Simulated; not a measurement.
# Al3RhO: one candidate of a structure search

The task: take a trial cell of Al3RhO to zero force and stress.

Computed with an electronic-structure code (DFT PBE, scalar-relativistic, plane waves, PAW, unless a step's input says otherwise).

### 1 The structure to begin with

Symmetry: Pm-3m, No. 221, cubic system. The conventional cell has a = 4.334 Å, b = 4.334 Å, c = 4.334 Å, α = 90.00°, β = 90.00°, γ = 90.00°. Al (site symmetry 4/mmm) is surrounded by 2 O at 2.17 Å. Rh (site symmetry m-3m) is surrounded by 12 Al at 3.06 Å. O (site symmetry m-3m) is surrounded by 6 Al at 2.17 Å.

Coordinates:

```
CELL_PARAMETERS angstrom
4.33352 0.00000 0.00000
0.00000 4.33352 0.00000
0.00000 0.00000 4.33352
ATOMIC_POSITIONS crystal
Al 0.00000 0.50000 0.50000
Al 0.50000 0.00000 0.50000
Al 0.50000 0.50000 0.00000
Rh 0.00000 0.00000 0.00000
O 0.50000 0.50000 0.50000
```

A structure generator made this guess: random cell by space group and Wyckoff sites (Pm-3m, No. 221). Lengths come from tabulated atomic sizes and are only a guess.

### 2 The guess as it stands, on a coarse mesh

input.yaml reads:

```yaml
crystal:
  lattice:
    - [4.33352468, 0.0, 0.0]
    - [0.0, 4.33352468, 0.0]
    - [0.0, 0.0, 4.33352468]
  atoms:
    - { symbol: Al, position: [0.0, 0.5, 0.5] }
    - { symbol: Al, position: [0.5, 0.0, 0.5] }
    - { symbol: Al, position: [0.5, 0.5, 0.0] }
    - { symbol: Rh, position: [0.0, 0.0, 0.0], spin: 1.0 }
    - { symbol: O, position: [0.5, 0.5, 0.5] }
basis:
  ecutwfc: 420
kpoints:
  mp_grid: { grid: [4, 4, 4] }
hamiltonian:
  xc: pbe
scf:
  occupations: { method: gaussian, width: 0.1 }
  lower_state_search: "off"
output:
  forces: true
  stress: true
  eigenvalues: true
  populations: true
magnetization:
  spin_polarized: true
```

Launch:

```
> dft run input.yaml --threads 1 --pin off --max-ram 2048MiB --backend cpu --events-out ev --progress --plain --runs-dir out
```

What it wrote (excerpt; [...] marks lines left out):

```text
Warning: RAYON_NUM_THREADS=1 ignored (pool sized by the plan → 1); use --threads N
[...]
Pseudopotentials: kind: paw
Pseudopotential: Al, paw, valence charge 3, recommended cutoff 420 eV (normal), Al.paw
Pseudopotential: Rh, paw, valence charge 17, recommended cutoff 420 eV (normal), Rh.paw
Pseudopotential: O, paw, valence charge 6, recommended cutoff 420 eV (normal), O.paw
Functional definition: PBE
[...]
Crystal: 5 atoms, lattice volume = 81.381 Å³
Basis set: ecut = 420 eV, 1575 PW (Γ), exchange–correlation on 60×60×60 points (8 copies of the dense FFT grid, shifted against one another)
Bands: 22, of which v1, the nominal top of the filled ones, is band 16 counted from 1 (15 counted from 0)
Symmetry: 48 space group operations
Space group: Pm-3m (ITA 221), of the structure as read, at distance tolerance 4.3e-5 Å
Magnetic group: BNS 221.92 (UNI 1594), of the structure as read, at distance tolerance 4.3e-5 Å
k-points: 10 of 64
[...]
Starting moments: Σ|m| = 1 μB on 1 of 5 sites
[...]
SCF iter   1: F=—  HF=-8585.123478 eV  |F-HF|=—  |Δ(HF+E_count)|=         —  Δρ=5.93e-2 (↑3.72e-2 ↓5.93e-2)  dr2=1.31e1  dr2_m=4.52e-1  M=0.039 μB ∫|m|=0.272 μB  β_m=0.30  ethr=3.10e-3  ⟨swp⟩=6.5  Hψ=2078  notcnv=0
[...]
spin=Collinear: Resta preconditioning applied to the charge; magnetization (m = ρ↑ − ρ↓) channel mixes plain (no charge-response kernel on spin).
[...]
spin-set hold released at iteration 7 (site moments contracting): the magnetisation degrees of freedom join the quasi-Newton model from the next iteration; the mixer history was flushed
[...]
WARN: the starting moments were not kept: the SCF closed with an absolute magnetisation of 6.9e-6 μB, where they sum to 1 μB in size (1 site). That is at most 0.1 of that sum. Measured as dr2_m measures the in/out step, that magnetisation stands 7.2e-12 eV from none, at or under the [...]
SCF converged after 15 iterations
Magnetization: -0.0000 μB (16.0000 up, 16.0000 down)
Absolute magnetization: 0.0000 μB (∫|ρ↑−ρ↓|, with the PAW one-centre terms)
Spin contamination: 0.0000 ħ² per cell (⟨S²⟩ above its minimum at these occupations)
Per-site moments (μB) at R_I (Å): [(1.9363210472791547e-7, 0.89378946525), (1.9363210448656686e-7, 0.89378946525), (1.936321046267862e-7, 0.89378946525), (-3.4093411187180184e-6, 1.2640091836627463), (-3.3198573556355154e-7, 0.89378946525)]
Free energy (F): -8583.007147 eV
[...]
E sigma→0 (E₀):  -8583.005327 eV
Entropy (-TS):   -0.003639 eV (-0.728 meV/atom)
Fermi energy:    8.990953 eV
[...]
--- Forces (eV/Å), atoms counted from 1 ---
  atom   1  Al     0.00000000    -0.00000000    -0.00000000
  atom   2  Al     0.00000000     0.00000000     0.00000000
  atom   3  Al     0.00000000     0.00000000     0.00000000
  atom   4  Rh    -0.00000000    -0.00000000     0.00000000
  atom   5  O      0.00000000     0.00000000     0.00000000
[...]
--- Stress (GPa, compression-positive) ---
      -20.648837       0.000000       0.000000
        0.000000     -20.648837       0.000000
        0.000000       0.000000     -20.648837
  P = ⅓ Tr σ = -20.6488 GPa (-206.488 kbar)
--- Band table (eV; the first three rows and the last of 20) ---
[... band rows left out ...]
[...]
--- Löwdin populations: 5 sites ---
  site symbol       q [e]    m [muB]
     0     Al      2.6883     0.0000
     1     Al      2.6883     0.0000
     2     Al      2.6883     0.0000
     3     Rh     16.9108    -0.0000
     4      O      6.7839    -0.0000
  spilling = 0.007517 (of n_electrons = 32.000000)
```

Wall time 3.5 s (1 thread of Arm Neoverse V2, shared host); peak memory 0.32 GiB.

By site:

```tsv
atom	Löwdin electrons
Al1	2.69
Al2	2.69
Al3	2.69
Rh4	16.91
O5	6.78
```

The Löwdin counts miss 0.24 of the 32 electrons, which the atomic orbitals do not span, so they are no charges.

From the probe: pressure -20.6 GPa, largest force 0.00 eV/Å, gap on this mesh none (metal). A cheap, loose relaxation comes first.

### 3 Coarse relaxation

input.yaml, as its differences from that of step 2:

```diff
@@ -27 +27,6 @@
   spin_polarized: true
+relax:
+  adjacent_minimum: "off"
+  f_tol: 0.04
+  max_steps: 70
+  cell: { stress_tol: 0.4 }
```

Launch:

```
> dft run input.yaml --threads 1 --pin off --max-ram 2048MiB --backend cpu --events-out ev --progress --plain --runs-dir out
```

What it wrote:

```text
Warning: RAYON_NUM_THREADS=1 ignored (pool sized by the plan → 1); use --threads N
Engine: dft, aarch64-unknown-linux-gnu
Pseudopotentials: kind: paw
Pseudopotential: Al, paw, valence charge 3, recommended cutoff 420 eV (normal), Al.paw
Pseudopotential: Rh, paw, valence charge 17, recommended cutoff 420 eV (normal), Rh.paw
Pseudopotential: O, paw, valence charge 6, recommended cutoff 420 eV (normal), O.paw
Functional definition: PBE
  parameter kappa = 0.804
  parameter beta = 0.06672455060314922
  exchange = pbe_x(kappa = kappa, mu = beta*pi^2/3)
  correlation = pbe_c(beta = beta)
Crystal: 5 atoms, lattice volume = 81.381 Å³
Basis set: ecut = 420 eV, 1575 PW (Γ), exchange–correlation on 60×60×60 points (8 copies of the dense FFT grid, shifted against one another)
Bands: 22, of which v1, the nominal top of the filled ones, is band 16 counted from 1 (15 counted from 0)
Symmetry: 48 space group operations
Space group: Pm-3m (ITA 221), of the structure as read, at distance tolerance 4.3e-5 Å
Magnetic group: BNS 221.92 (UNI 1594), of the structure as read, at distance tolerance 4.3e-5 Å
k-points: 10 of 64
Non-local potential: Al, projectors of the file, l = 0: 2, l = 1: 2, l = 2: 1
Non-local potential: Rh, projectors of the file, l = 0: 3, l = 1: 2, l = 2: 2, l = 3: 1
Non-local potential: O, projectors of the file, l = 0: 2, l = 1: 2, l = 2: 1
PAW form: soft (Blöchl's): semilocal exchange-correlation on the pseudo side does not see the compensation charge
PAW one-centre angular grid: Al, 110 points (default); XC on 64 Gauss nodes
PAW one-centre angular grid: Rh, 590 points (default); XC on 64 Gauss nodes
PAW one-centre angular grid: O, 110 points (default); XC on 64 Gauss nodes
Initial density: superposition of atomic densities (chi_scale 0.1, normalization cell, long waves kept (reshape's long-wave potential 0.13 eV rms))
Starting moments: Σ|m| = 1 μB on 1 of 5 sites
Initial wavefunctions: pseudopotential atomic-orbital guess
Functional: x = pbe(κ = 0.804, μ = 0.2195149727645171), c = pbe(β = 0.06672455060314922)
SCF iter   1: F=—  HF=-8585.123478 eV  |F-HF|=—  |Δ(HF+E_count)|=         —  Δρ=5.93e-2 (↑3.72e-2 ↓5.93e-2)  dr2=1.31e1  dr2_m=4.52e-1  M=0.039 μB ∫|m|=0.272 μB  β_m=0.30  ethr=3.10e-3  ⟨swp⟩=6.5  Hψ=2078  notcnv=0
preconditioner: auto → Resta (q_TF=auto, 2.335 Å⁻¹)  ε∞=7.4  [insulator: Δε(μ)=0.351 eV  Ē_g=7.956 eV  σ=0.100 eV  W_gap=0.81  n_scr=18 (ndim 8)  ℏωp=20.2 eV  f_vac=0.000  D(μ)=0.36/eV (n_scr^D=0)  ε∞_Penn≈7.4]
spin=Collinear: Resta preconditioning applied to the charge; magnetization (m = ρ↑ − ρ↓) channel mixes plain (no charge-response kernel on spin).
SCF iter   2: F=—  HF=-8583.534816 eV  |F-HF|=—  |Δ(HF+E_count)|=    1.59e0  Δρ=3.13e-2 (↑3.13e-2 ↓1.93e-2)  dr2=1.69e0  dr2_m=2.25e-1  M=0.025 μB ∫|m|=0.297 μB  β_m=0.30  ethr=3.10e-3  ⟨swp⟩=2.5  Hψ=947  notcnv=0  defer=29
SCF iter   3: F=—  HF=-8583.319493 eV  |F-HF|=—  |Δ(HF+E_count)|=   2.15e-1  Δρ=1.98e-2 (↑1.98e-2 ↓1.67e-2)  dr2=1.00e0  dr2_m=1.28e-1  M=0.020 μB ∫|m|=0.240 μB  β_m=0.30  ethr=3.10e-3  ⟨swp⟩=2.0  Hψ=671  notcnv=0  defer=29
SCF iter   4: F=—  HF=-8583.001435 eV  |F-HF|=—  |Δ(HF+E_count)|=   3.18e-1  Δρ=1.06e-2 (↑1.06e-2 ↓9.86e-3)  dr2=5.04e-2  dr2_m=6.70e-2  M=0.030 μB ∫|m|=0.210 μB  β_m=0.30  ethr=3.10e-3  ⟨swp⟩=2.0  Hψ=668  notcnv=0  defer=29
SCF iter   5: F=—  HF=-8582.994347 eV  |F-HF|=—  |Δ(HF+E_count)|=   7.09e-3  Δρ=8.45e-3 (↑6.56e-3 ↓8.45e-3)  dr2=9.23e-3  dr2_m=3.92e-2  M=0.028 μB ∫|m|=0.173 μB  β_m=0.30  ethr=1.57e-4  ⟨swp⟩=2.6  Hψ=866  notcnv=0  defer=26
SCF iter   6: F=—  HF=-8582.998744 eV  |F-HF|=—  |Δ(HF+E_count)|=   4.40e-3  Δρ=6.13e-3 (↑6.13e-3 ↓5.12e-3)  dr2=2.47e-3  dr2_m=2.35e-2  M=0.024 μB ∫|m|=0.143 μB  β_m=0.30  ethr=2.89e-5  ⟨swp⟩=2.5  Hψ=700  notcnv=0  defer=26
SCF iter   7: F=—  HF=-8583.001552 eV  |F-HF|=—  |Δ(HF+E_count)|=   2.81e-3  Δρ=4.41e-3 (↑4.37e-3 ↓4.41e-3)  dr2=1.02e-4  dr2_m=1.43e-2  M=0.020 μB ∫|m|=0.117 μB  β_m=0.30  ethr=7.72e-6  ⟨swp⟩=1.6  Hψ=484  notcnv=0  defer=26
Mixer restart at iter 7: flushing history
spin-set hold released at iteration 7 (site moments contracting): the magnetisation degrees of freedom join the quasi-Newton model from the next iteration; the mixer history was flushed
SCF iter   8: F=—  HF=-8583.003477 eV  |F-HF|=—  |Δ(HF+E_count)|=   1.93e-3  Δρ=3.47e-3 (↑3.47e-3 ↓3.42e-3)  dr2=4.50e-5  dr2_m=8.83e-3  M=0.017 μB ∫|m|=0.097 μB  β_m=0.61  ethr=3.18e-7  ⟨swp⟩=2.0  Hψ=559  notcnv=0  defer=26
SCF iter   9: F=—  HF=-8583.006961 eV  |F-HF|=—  |Δ(HF+E_count)|=   3.48e-3  Δρ=7.87e-4 (↑1.97e-4 ↓7.87e-4)  dr2=6.01e-4  dr2_m=1.56e-4  M=0.003 μB ∫|m|=0.021 μB  β_m=0.56  ethr=1.41e-7  ⟨swp⟩=3.0  Hψ=798  notcnv=0  defer=26
SCF iter  10: F=—  HF=-8583.006979 eV  |F-HF|=—  |Δ(HF+E_count)|=   1.78e-5  Δρ=3.00e-4 (↑3.00e-4 ↓1.74e-4)  dr2=3.93e-5  dr2_m=3.99e-5  M=0.001 μB ∫|m|=0.013 μB  β_m=0.74  ethr=1.41e-7  ⟨swp⟩=2.0  Hψ=710  notcnv=0  defer=26
SCF iter  11: F=—  HF=-8583.007136 eV  |F-HF|=—  |Δ(HF+E_count)|=   1.57e-4  Δρ=1.10e-4 (↑1.10e-4 ↓1.07e-4)  dr2=1.48e-6  dr2_m=8.46e-6  M=0.001 μB ∫|m|=0.006 μB  β_m=0.87  ethr=1.23e-7  ⟨swp⟩=2.1  Hψ=665  notcnv=0  defer=26
SCF iter  12: F=—  HF=-8583.007148 eV  |F-HF|=—  |Δ(HF+E_count)|=   1.24e-5  Δρ=5.87e-5 (↑4.51e-5 ↓5.87e-5)  dr2=6.11e-6  dr2_m=2.75e-7  M=0.000 μB ∫|m|=0.001 μB  β_m=0.67  ethr=4.62e-9  ⟨swp⟩=2.0  Hψ=732  notcnv=0  defer=26
iter 13 did not close the SCF: its close was put off for a magnetic moment that had not settled (scf_convergence_deferred on its scf_iter line)
SCF iter  13: F=-8583.007147 eV  HF=-8583.007147 eV  |F-HF|=9.10e-9  |Δ(HF+E_count)|=   1.11e-6  Δρ=6.16e-6 (↑4.51e-6 ↓6.16e-6)  dr2=1.47e-8  dr2_m=1.99e-8  M=0.000 μB ∫|m|=0.000 μB  β_m=0.84  ethr=3.13e-10  ⟨swp⟩=8.2  Hψ=2116  notcnv=0
iter 14 did not close the SCF: its close was put off for a magnetic moment that had not settled (scf_convergence_deferred on its scf_iter line)
SCF iter  14: F=-8583.007147 eV  HF=-8583.007147 eV  |F-HF|=5.00e-10  |Δ(HF+E_count)|=   2.51e-8  Δρ=1.38e-6 (↑8.09e-7 ↓1.38e-6)  dr2=3.85e-10  dr2_m=8.43e-10  M=0.000 μB ∫|m|=0.000 μB  β_m=0.92  ethr=4.59e-11  ⟨swp⟩=2.0  Hψ=1260  notcnv=0
SCF iter  15: F=-8583.007147 eV  HF=-8583.007147 eV  |F-HF|=5.46e-12  |Δ(HF+E_count)|=  8.59e-10  Δρ=1.71e-7 (↑1.34e-7 ↓1.71e-7)  dr2=2.11e-11  dr2_m=1.44e-11  M=-0.000 μB ∫|m|=0.000 μB  ethr=1.20e-12  ⟨swp⟩=1.0  Hψ=1172  notcnv=0
WARN: the starting moments were not kept: the SCF closed with an absolute magnetisation of 6.9e-6 μB, where they sum to 1 μB in size (1 site). That is at most 0.1 of that sum. Measured as dr2_m measures the in/out step, that magnetisation stands 7.2e-12 eV from none, at or under the dr2_threshold of 1.0e-7 eV: it is no larger than a step whose dr2_m would equal this threshold. The system may hold no moment; this SCF shows only that its start led to no more than that. To try another start: raise the starting moments (crystal.atoms[].spin, magnetization.per_species, magnetization.initial_magnetization, or on a non-collinear deck that types none of these the spinor_matrix: blocks that start its atoms; where the total moment is fixed, keep their sum and leave initial_magnetization as it is; typed ones take the place of any that the run laid by itself, positive ones on a crystal's lanthanoids without a Hubbard term where scf.initial_density.shell_occupations: [] is typed) or, if the notice of its spin-set hold's release reads "site moments contracting" or "site moments show no strong build", lengthen the hold (scf.mixing.spin_hold: { on: { confirm: 4 } }). Each may lead to a state that holds a moment. A second SCF, from the converged charge density, with the starting moments and any scf.initial_density.shell_occupations laid on it anew, would have followed, and was not run: the deck does not ask for one (magnetization.retry_lost_moments is false, the default). To let it run, set magnetization.retry_lost_moments: true and run the deck again, where that key's refused combinations let it; where memory then withholds it, that run's warning says so.
SCF 1 converged in 15 iterations: F = -8583.007147 eV  dr2 = 2.11e-11
relax step   1: F+E_penalty+E_count = -8583.00714712 eV  Δ(F+E_penalty+E_count) = +0.000e0 eV  max|allowed force component| = 5.522e-30 eV/Å  Δτ_max = 0.0000 Å  P = -20.649 GPa  Ω = 81.381 Å³  (15 SCF iters, dr2 threshold 1.00e-7 eV, accepted)
[... 21 lines left out ...]
relax step   2: F+E_penalty+E_count = -8584.19971994 eV  Δ(F+E_penalty+E_count) = -1.193e0 eV  max|allowed force component| = 1.609e-29 eV/Å  Δτ_max = 0.0000 Å  P = -11.157 GPa  Ω = 70.050 Å³  energy of the carried Pulay correction = +1.321e-2 eV  (9 SCF iters, dr2 threshold 5.00e-7 eV, accepted)
[... 20 lines left out ...]
relax step   3: F+E_penalty+E_count = -8584.38574015 eV  Δ(F+E_penalty+E_count) = -1.860e-1 eV  max|allowed force component| = 1.874e-30 eV/Å  Δτ_max = 0.0000 Å  P = +8.605 GPa  Ω = 60.244 Å³  energy of the carried Pulay correction = +2.636e-2 eV  (9 SCF iters, dr2 threshold 5.00e-7 eV, accepted)
[... 17 lines left out ...]
relax step   4: F+E_penalty+E_count = -8584.45899495 eV  Δ(F+E_penalty+E_count) = -7.325e-2 eV  max|allowed force component| = 2.163e-30 eV/Å  Δτ_max = 0.0000 Å  P = -1.618 GPa  Ω = 64.154 Å³  energy of the carried Pulay correction = +2.090e-2 eV  (8 SCF iters, dr2 threshold 5.00e-7 eV, accepted)
[... 15 lines left out ...]
relax step   5: F+E_penalty+E_count = -8584.46360141 eV  Δ(F+E_penalty+E_count) = -4.606e-3 eV  max|allowed force component| = 2.327e-30 eV/Å  Δτ_max = 0.0000 Å  P = +0.064 GPa  Ω = 63.419 Å³  energy of the carried Pulay correction = +2.190e-2 eV  (7 SCF iters, dr2 threshold 5.00e-7 eV, accepted)
[... 13 lines left out ...]
relax step   6: F+E_penalty+E_count = -8584.45525780 eV  Δ(F+E_penalty+E_count) = +8.344e-3 eV  max|allowed force component| = 7.008e-30 eV/Å  Δτ_max = 0.0000 Å  P = -0.133 GPa  Ω = 63.419 Å³  stress off target by 1.33e-1 GPa  SCF on the basis re-selected at this cell (its energy is not comparable with the rows above)  (6 SCF iters)
basis re-selected at this cell: Δ(F+E_penalty+E_count) = +8.344e-3 eV, ΔP = -0.198 GPa vs the last step (what re-selecting the basis moved, of the pressure what is left beyond the Pulay correction that the steps carried, after the strain that the cell walked since its last selection, with what the two solves' SCF thresholds leave and, on support functions, any second-order correction that the steps lacked; it is no measure of the basis error at this ecutwfc). The dense FFT grid was sized anew with the basis: this SCF ran on 27×27×27 points, the steps before it on 30×30×30, so part of this shift can come from that change (see relax.cell in the input reference). This SCF's stress stands 1.33e-1 GPa from its target on what of the cell is left free (relax.cell.stress_tol is 4.00e-1 GPa) and its largest allowed force component is 7.01e-30 eV/Å (relax.f_tol is 4.00e-2 eV/Å): within both
SCF converged after 6 iterations
Magnetization: -0.0000 μB (16.0000 up, 16.0000 down)
Absolute magnetization: 0.0000 μB (∫|ρ↑−ρ↓|, with the PAW one-centre terms)
Spin contamination: 0.0000 ħ² per cell (⟨S²⟩ above its minimum at these occupations)
Per-site moments (μB) at R_I (Å): [(-3.2592936512612493e-8, 0.8224964666141639), (-3.2592936625599985e-8, 0.8224964666141636), (-3.2592936511883324e-8, 0.8224964666141636), (2.819021357511662e-7, 1.1631856580897), (4.575964429921154e-9, 0.8224964666141636)]
Free energy (F): -8584.455258 eV
Harris-Foulkes:  -8584.455258 eV  (|F-HF|=2.18e-11)
Internal energy: -8584.450339 eV  (E = F + TS)
E sigma→0 (E₀):  -8584.452799 eV
Entropy (-TS):   -0.004918 eV (-0.984 meV/atom)
Fermi energy:    12.851880 eV
--- Per-component energies (eV) ---
  E_band       = -178.381057
  E_kinetic    = 828.772923
  E_local      = -2909.742956  (includes V_loc(G=0)·N_el)
  E_nonlocal   = 430.473318
  E_hartree    = 1127.626824
  E_xc         = -418.363901
  E_vxc        = -464.473584  (∫ρ·V_xc dr)
  E_paw        = -5147.401668  (= ΣΔE_a)
  E_vpaw       = -318.667570  (= ΣTr[D̂ρ^β])
  E_aug_tail   = 0.003399  (compensation charges beyond the density's cutoff)
  E_ewald      = -2495.818278
  E_smearing   = -0.004918  (= −TS)
  E_closure    = -0.000000  (closes the sum)
  Σ components = -8584.455258   (vs F -8584.455258, Δ=0.00e0)
--- Forces (eV/Å), atoms counted from 1 ---
  atom   1  Al    -0.00000000    -0.00000000    -0.00000000
  atom   2  Al     0.00000000    -0.00000000     0.00000000
  atom   3  Al     0.00000000     0.00000000     0.00000000
  atom   4  Rh     0.00000000     0.00000000    -0.00000000
  atom   5  O     -0.00000000    -0.00000000    -0.00000000
  max |Σ_I F_I| component: 7.03e-30 eV/Å
--- Stress (GPa, compression-positive) ---
       -0.133461       0.000000      -0.000000
        0.000000      -0.133461       0.000000
       -0.000000       0.000000      -0.133461
  P = ⅓ Tr σ = -0.1335 GPa (-1.335 kbar)
--- Band table (eV; the first three rows and the last of 20) ---
  k-point 0 ↑: bands = ["-65.5779", "-33.4787", "-33.4787", "-33.4787", "-10.0156", "3.7800", "3.7800", "3.7800", "3.9860", "8.3950", "8.3950", "10.2928", "10.2928", "10.2928", "13.5631", "13.5631", "13.5631", "14.6518", "14.6518", "18.0160", "18.0160", "18.0160"]
  k-point 1 ↑: bands = ["-65.5779", "-33.4809", "-33.4786", "-33.4786", "-9.9645", "2.5683", "3.8171", "3.8171", "5.3715", "8.6781", "8.7088", "10.1286", "10.1286", "10.3622", "11.8003", "13.2757", "13.2757", "13.9499", "16.0731", "17.4701", "17.5391", "17.5391"]
  k-point 2 ↑: bands = ["-65.5778", "-33.4831", "-33.4785", "-33.4785", "-9.9123", "1.9994", "3.8547", "3.8547", "6.6199", "8.1994", "9.0335", "10.0000", "10.0000", "10.4343", "11.0898", "12.8819", "12.8819", "13.1719", "17.2199", "17.5655", "17.9652", "17.9652"]
  k-point 9 ↓: bands = ["-65.5776", "-33.4822", "-33.4822", "-33.4822", "-9.7343", "2.8196", "2.8196", "2.8196", "8.9362", "8.9362", "8.9362", "9.5334", "9.5334", "9.5334", "11.0692", "11.0692", "11.9450", "15.1775", "15.5362", "15.5362", "15.5362", "22.3404"]
--- Relaxed structure (5 steps of the walk, 5 accepted, 1 SCFs on fresh bases) ---
  F+E_penalty+E_count = -8584.45525780 eV   max|allowed force component| = 7.008e-30 eV/Å   (the final SCF, on the basis selected at the relaxed cell)
  cell:  # Å, volume = 63.4191 Å³
    - [3.9878616563110976, -2.118522938825959e-33, 2.0864241064195053e-33]
    - [-5.777789833161707e-34, 3.987861656311097, 0.0]
    - [2.0864241064195053e-33, 0.0, 3.987861656311097]
  atoms:
    - { symbol: Al, position: [1.5647489853132055e-35, 0.49999999999999994, 0.49999999999999994] }
    - { symbol: Al, position: [0.5, -9.837549093868874e-38, 0.49999999999999994] }
    - { symbol: Al, position: [0.5, 0.49999999999999994, 4.166491381046377e-37] }
    - { symbol: Rh, position: [3.610959196864082e-36, 1.145785129781879e-36, 4.166491380930374e-37] }
    - { symbol: O, position: [0.5, 0.49999999999999994, 0.49999999999999994] }
--- Löwdin populations: 5 sites ---
  site symbol       q [e]    m [muB]
     0     Al      2.6454    -0.0000
     1     Al      2.6454    -0.0000
     2     Al      2.6454    -0.0000
     3     Rh     16.9470     0.0000
     4      O      6.8316     0.0000
  spilling = 0.008915 (of n_electrons = 32.000000)
```

It took 14 s on 1 thread of Arm Neoverse V2, shared host; peak memory 0.33 GiB.

Relaxation path:

```csv
step,E - E(step 1) (eV/cell),largest force component (eV/Å),pressure (GPa),volume (Å³)
1,0.0000,0.0000,-20.65,81.38
2,-1.1926,0.0000,-11.16,70.05
3,-1.3786,0.0000,8.60,60.24
4,-1.4518,0.0000,-1.62,64.15
5,-1.4565,0.0000,0.06,63.42
6,-1.4481,0.0000,-0.13,63.42
```

Step 1 is the start. Step 6 repeats the geometry before it on a plane-wave basis chosen anew for that cell, so its energy need not be comparable with the rows above.

|  | before | after | change |
| --- | --- | --- | --- |
| a (Å) | 4.334 | 3.988 | -8.0 % |
| b (Å) | 4.334 | 3.988 | -8.0 % |
| c (Å) | 4.334 | 3.988 | -8.0 % |
| volume (Å³/atom) | 16.28 | 12.68 | -22.1 % |
| shortest distance (Å) | 2.167 | 1.994 | -8.0 % |
| space group (0.01 Å) | Pm-3m | Pm-3m | same |

Forces and stress were held to the start's 48 operations: a distortion of lower symmetry was not tested.

By site:

```tsv
atom	Löwdin electrons
Al1	2.65
Al2	2.65
Al3	2.65
Rh4	16.95
O5	6.83
```

The Löwdin counts miss 0.29 of the 32 electrons, which the atomic orbitals do not span, so they are no charges.

(Part 1 of 2 ends here.)
